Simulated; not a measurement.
# Zr2OF2: a trial structure relaxed, part 2 of 3

Aim: relax a trial structure of Zr2OF2 and see where it ends.

DFT PBE, scalar-relativistic, plane waves, PAW.

### 4 Spin check on a coarse mesh

Contents of input.yaml:

```yaml
crystal:
  lattice:
    - [3.7044965456, 0.0, 0.0]
    - [-1.8522482728, 3.2081881167, 0.0]
    - [0.0, 0.0, 5.548774335]
  atoms:
    - { symbol: Zr, position: [0.6666666667, 0.3333333333, 0.2638358754], spin: 1.0 }
    - { symbol: Zr, position: [0.6666666667, 0.3333333333, 0.7361641246], spin: 1.0 }
    - { symbol: O, position: [0.0, 0.0, 0.5] }
    - { symbol: F, position: [0.0, 0.0, 0.0] }
    - { symbol: F, position: [0.3333333333, 0.6666666667, 0.5] }
basis:
  ecutwfc: 420
kpoints:
  mp_grid: { grid: [6, 6, 4] }
hamiltonian:
  xc: pbe
scf:
  occupations: { method: gaussian, width: 0.1 }
  lower_state_search: "off"
output:
  forces: true
  stress: true
  eigenvalues: true
  populations: true
magnetization:
  spin_polarized: true
```

Command:

```bash
$ dft run input.yaml --threads 1 --pin off --max-ram 2560MiB --backend cpu --events-out ev --progress --plain --runs-dir out
```

Log, shortened:

```text
[...]
SCF converged after 16 iterations
Magnetization: 0.0000 μB (22.0000 up, 22.0000 down)
Absolute magnetization: 0.0000 μB (∫|ρ↑−ρ↓|, with the PAW one-centre terms)
Spin contamination: 0.0000 ħ² per cell (⟨S²⟩ above its minimum at these occupations)
[...]
       -0.000000      -0.060208       0.000000
        0.000000       0.000000      -0.038949
  P = ⅓ Tr σ = -0.0531 GPa (-0.531 kbar)
--- Band table (eV; the first three rows and the last of 42) ---
[...]
--- Löwdin populations: 5 sites ---
  site symbol       q [e]    m [muB]
     0     Zr     11.1267     0.0000
     1     Zr     11.1267     0.0000
     2      O      6.6797    -0.0000
     3      F      7.4603    -0.0000
     4      F      7.3989    -0.0000
  spilling = 0.004723 (of n_electrons = 44.000000)
```

It took 15 s on 1 thread of Arm Neoverse V1, shared host; peak memory 0.33 GiB.

By site:

| atom | Löwdin electrons |
| --- | --- |
| Zr1 | 11.13 |
| Zr2 | 11.13 |
| O3 | 6.68 |
| F4 | 7.46 |
| F5 | 7.40 |

The Löwdin counts miss 0.21 of the 44 electrons, which the atomic orbitals do not span, so they are no charges.

The same cell is solved with trial moments on Zr. The largest site moment that stays is 0.00 μB and the cell's total 0.00 μB. The workflow keeps spin only above 0.25 μB on a site, so the next run goes without spin.

(Continued in part 3 of 3.)
